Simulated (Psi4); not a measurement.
**UMP2/def2-TZVPP (density fitting, core potential, density fitting for correlation, sweep point 4) run of BaF (SMILES [F][Ba])**

What is the energy change on altering one bond length of BaF at UMP2/def2-TZVPP (density fitting, core potential, density fitting for correlation, sweep point 4)? 

The calculation is run with Psi4 1.11.

## 1. The structure to begin with

BaF has 2 atoms, charge 0, and is taken as a doublet. As SMILES, `[F][Ba]`. Geometry: a GFN2-xTB relaxation, a rough one for these elements and not checked as a minimum.

Bond lengths: F1–Ba2 1.980 Å.

## 2. A single-point energy at UMP2/def2-TZVPP (density fitting, core potential, density fitting for correlation, sweep point 4)

Contents of calc.inp:

```
memory 1600 MB

molecule mol {
  0 2
  F      0.000000     0.000000     0.000000
  Ba     0.000000     0.000000     1.980320
  symmetry c1
}

set basis def2-TZVPP
set reference uhf
set puream true
set scf_type df
set num_frozen_docc 1
set maxiter 100

energy('mp2')
```

On the command line:

```
$ psi4 calc.inp calc.out -n 1
```

calc.out (excerpt; [...] marks lines left out):

```text
[...]
    !!!  WARNING: ECP capability is in beta. Please check occupations closely.  !!!
[...]
  Running in c1 symmetry.
[...]
  Nuclear repulsion =   24.049622768188978
[...]
  Multiplicity = 2
[...]
  Nalpha       = 10
  Nbeta        = 9
[...]
    Number of basis functions: 71
[...]
   @DF-UHF iter   1:  -124.54237342294142   -3.15782e-01   7.36982e-03 ADIIS/DIIS
[...]
   @DF-UHF iter  12:  -124.65273421841864   -6.72173e-12   7.84874e-09 DIIS
[...]
   @S^2 Observed:                7.504610555E-01
[...]
    Orbital Energies [Eh]
    ---------------------
    Alpha Occupied:
       1A    -26.207024     2A     -1.613556     3A     -1.474878
       4A     -0.880204     5A     -0.869872     6A     -0.869872
       7A     -0.579791     8A     -0.579791     9A     -0.530301
      10A     -0.155936
    Alpha Virtual:
      11A      0.008985    12A      0.008985    13A      0.026841
      14A      0.059034    15A      0.059034    16A      0.077633
      17A      0.077633    18A      0.083190    19A      0.095828
      20A      0.108037    21A      0.108037    22A      0.155779
      23A      0.177753    24A      0.177753    25A      0.202352
[...]
  @DF-UHF Final Energy:  -124.65273421841864
   => Energetics <=
    Nuclear Repulsion Energy =             24.0496227681889785
    One-Electron Energy =                -230.0480852565379166
    Two-Electron Energy =                  81.3457282699302908
    Total Energy =                       -124.6527342184186438
  UHF NO Occupations:
  HONO-2 :    8  A 1.9999270
  HONO-1 :    9  A 1.9999269
[...]
 Multipole Moments:
 ------------------------------------------------------------------------------------
     Multipole            Electronic (a.u.)      Nuclear  (a.u.)        Total (a.u.)
 ------------------------------------------------------------------------------------
 L = 1.  Multiply by 2.5417464519 to convert [e a0] to [Debye]
 Dipole X            :          0.0000008            0.0000000            0.0000008
 Dipole Y            :          0.0000008            0.0000000            0.0000008
 Dipole Z            :         25.5386563          -25.0709816            0.4676746
 Magnitude           :                                                    0.4676746
[...]
```

Run time: 4.2 s. Hardware: 1 thread of Intel Xeon Platinum 8488C (Sapphire Rapids), shared host; peak memory 0.2 GiB.

## 3. The distorted shape

Contents of calc.in:

```
memory 1600 MB

molecule m {
  0 2
  F      0.000000     0.000000    -0.396080
  Ba     0.000000     0.000000     1.980320
  units angstrom
  symmetry c1
}

set {
  basis           def2-TZVPP
  reference       uhf
  puream          true
  scf_type        df
  num_frozen_docc 1
  maxiter         100
}

energy('mp2')
```

On the command line:

```
$ psi4 -i calc.in -o calc.out -n 1
```

calc.out (excerpt; [...] marks lines left out):

```text
[...]
    !!!  WARNING: ECP capability is in beta. Please check occupations closely.  !!!
[...]
  Running in c1 symmetry.
[...]
  Nuclear repulsion =   20.041217370939233
[...]
  Multiplicity = 2
[...]
  Nalpha       = 10
  Nbeta        = 9
[...]
    Number of basis functions: 71
[...]
   @DF-UHF iter   1:  -124.54436686029794   -4.68079e-01   7.32013e-03 DIIS/ADIIS
[...]
   @DF-UHF iter  13:  -124.66136353950336   -7.29017e-12   5.47129e-09 DIIS
[...]
   @S^2 Observed:                7.504121880E-01
[...]
    Orbital Energies [Eh]
    ---------------------
    Alpha Occupied:
       1A    -26.132391     2A     -1.617900     3A     -1.395648
       4A     -0.903018     5A     -0.903018     6A     -0.893213
       7A     -0.493215     8A     -0.491890     9A     -0.491890
      10A     -0.174141
    Alpha Virtual:
      11A      0.003364    12A      0.003364    13A      0.021132
      14A      0.046951    15A      0.046951    16A      0.067270
      17A      0.067270    18A      0.075197    19A      0.090453
      20A      0.102572    21A      0.102572    22A      0.160163
      23A      0.160163    24A      0.161065    25A      0.175855
[...]
  @DF-UHF Final Energy:  -124.66136353950336
   => Energetics <=
    Nuclear Repulsion Energy =             20.0412173709392327
    One-Electron Energy =                -222.5999267090039382
    Two-Electron Energy =                  77.8973457985613607
    Total Energy =                       -124.6613635395033555
  UHF NO Occupations:
  HONO-2 :    8  A 1.9999297
  HONO-1 :    9  A 1.9999297
[...]
 Multipole Moments:
 ------------------------------------------------------------------------------------
     Multipole            Electronic (a.u.)      Nuclear  (a.u.)        Total (a.u.)
 ------------------------------------------------------------------------------------
 L = 1.  Multiply by 2.5417464519 to convert [e a0] to [Debye]
 Dipole X            :          0.0000013            0.0000000            0.0000013
 Dipole Y            :          0.0000013            0.0000000            0.0000013
 Dipole Z            :         31.6277834          -30.0853805            1.5424029
 Magnitude           :                                                    1.5424029
[...]
```

Run time: 4.2 s. Hardware: 1 thread of Intel Xeon Platinum 8488C (Sapphire Rapids), shared host; peak memory 0.2 GiB.

## 4. Results

Level: UMP2/def2-TZVPP (density fitting, core potential, density fitting for correlation, sweep point 4), 1 core orbital frozen.

```
                                                                   quantity          value
                                                  first shape: total energy  -125.07242 Eh
    first shape: HOMO energy (Hartree–Fock orbitals) (highest over α and β)       -4.24 eV
     first shape: LUMO energy (Hartree–Fock orbitals) (lowest over α and β)        0.24 eV
                    first shape: correlation energy (1 core orbital frozen)     -419.7 mEh
                             first shape: ⟨S²⟩ of the reference determinant          0.750
                                              distorted shape: total energy  -125.07676 Eh
distorted shape: HOMO energy (Hartree–Fock orbitals) (highest over α and β)       -4.74 eV
 distorted shape: LUMO energy (Hartree–Fock orbitals) (lowest over α and β)        0.01 eV
                distorted shape: correlation energy (1 core orbital frozen)     -415.4 mEh
                         distorted shape: ⟨S²⟩ of the reference determinant          0.750
         energy change with the F1–Ba2 bond stretched from 1.980 to 2.376 Å      -0.118 eV
```

In words: With the F1–Ba2 bond stretched from 1.980 to 2.376 Å the energy falls by 0.12 eV (2.7 kcal/mol). The first shape isn't relaxed at this level, so the change isn't measured from a minimum.
